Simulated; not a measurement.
**AgB2: other elements on the same sites**

An exercise on one series of results from a longer session: the logs are not shown, and one member is left open.

Method: DFT PBE, scalar-relativistic, plane waves, PAW.

2 further runs of the same task are left out: 2 set aside as unsound or not needed.

## The system as given

Symmetry: P6/mmm, No. 191, hexagonal system. The conventional cell has a = 3.022 Å, b = 3.022 Å, c = 4.058 Å, α = 90.00°, β = 90.00°, γ = 120.00°. Around Ag (site symmetry 6/mmm) lie 12 B at 2.68 Å and 6 Ag at 3.02 Å. Around B (site symmetry -6m2) lie 3 B at 1.74 Å.

As a file:

```xyz
3
Lattice="3.0223 0.0000 0.0000 -1.5112 2.6174 0.0000 0.0000 0.0000 4.0580" Properties=species:S:1:pos:R:3 pbc="T T T"
Ag    0.0000    0.0000    0.0000
B     0.0000    1.7449    2.0290
B     1.5112    0.8725    2.0290
```

This cell was relaxed beforehand with the same method: volume 10.70 Å³/atom, gap on the mesh none (metal).

Set-up of the first run:

The input, input.yaml:

```yaml
crystal:
  lattice:
    - [2.9848539489, 0.0, 0.0]
    - [-1.4924269744, 2.5849593463, 0.0]
    - [0.0, 0.0, 4.007766361]
  atoms:
    - { symbol: Pd, position: [0.0, 0.0, 0.0] }
    - { symbol: B, position: [0.3333333333, 0.6666666667, 0.5] }
    - { symbol: B, position: [0.6666666667, 0.3333333333, 0.5] }
basis:
  ecutwfc: 420
kpoints:
  mp_grid: { grid: [9, 9, 4] }
hamiltonian:
  xc: pbe
scf:
  occupations: { method: gaussian, width: 0.1 }
output:
  forces: true
  stress: true
  eigenvalues: true
```

On the command line:

```
dft run input.yaml --threads 1 --pin off --max-ram 1331MiB --backend cpu --events-out ev --progress --plain --runs-dir out
```

Steps of the session up to this table: Quick check of gap, pressure and forces (B2Pd); Full relaxation (B2Pd); A first look at the start (In2Cu); A loose first relaxation (In2Cu); Full relaxation (In2Cu).

One table of the session follows, with a row left open; its other results are not shown here.

Lengths are those of the vectors of the cell that was run:

```
           swap  volume (Å³/atom)  a (Å)  b (Å)  c (Å)  ΔH_f (eV/atom)
           none             10.70  3.022  3.022  4.058           0.520
        Ag → Tl                 ?      ?      ?      ?               ?
        Ag → Cu              8.70  2.983  2.983  3.389           0.373
        Ag → Pd              9.59  3.036  3.036  3.604           0.311
Ag → Cu, B → In             22.16  5.116  5.116  2.933           0.336
```

**Question.** Estimate the row for Ag → Tl.

**Answer.** volume (Å³/atom): 14.28; a (Å): 3.109; b (Å): 3.109; c (Å): 5.119; ΔH_f (eV/atom): 0.728. In the column «volume (Å³/atom)» it lies between none (10.70) and Ag → Cu, B → In (22.16).

Lengths are those of the computed cell. ΔH_f is taken against the elements in their standard states, computed with the same functional; temperature and zero-point motion are left out. Rows of earlier swaps come from the sessions before.

Wall-clock times with 3 atoms in the input: PBE single point (2 runs), 0.78 to 1.3 s each; PBE cell relaxation (6 runs), 13 to 48 s each. They ran on one thread of Intel Xeon at 2.5 GHz (Skylake/Cascade Lake), where recorded. This isn't a like-for-like benchmark. Some hosts were shared, so the times are rough. The program was a development build.
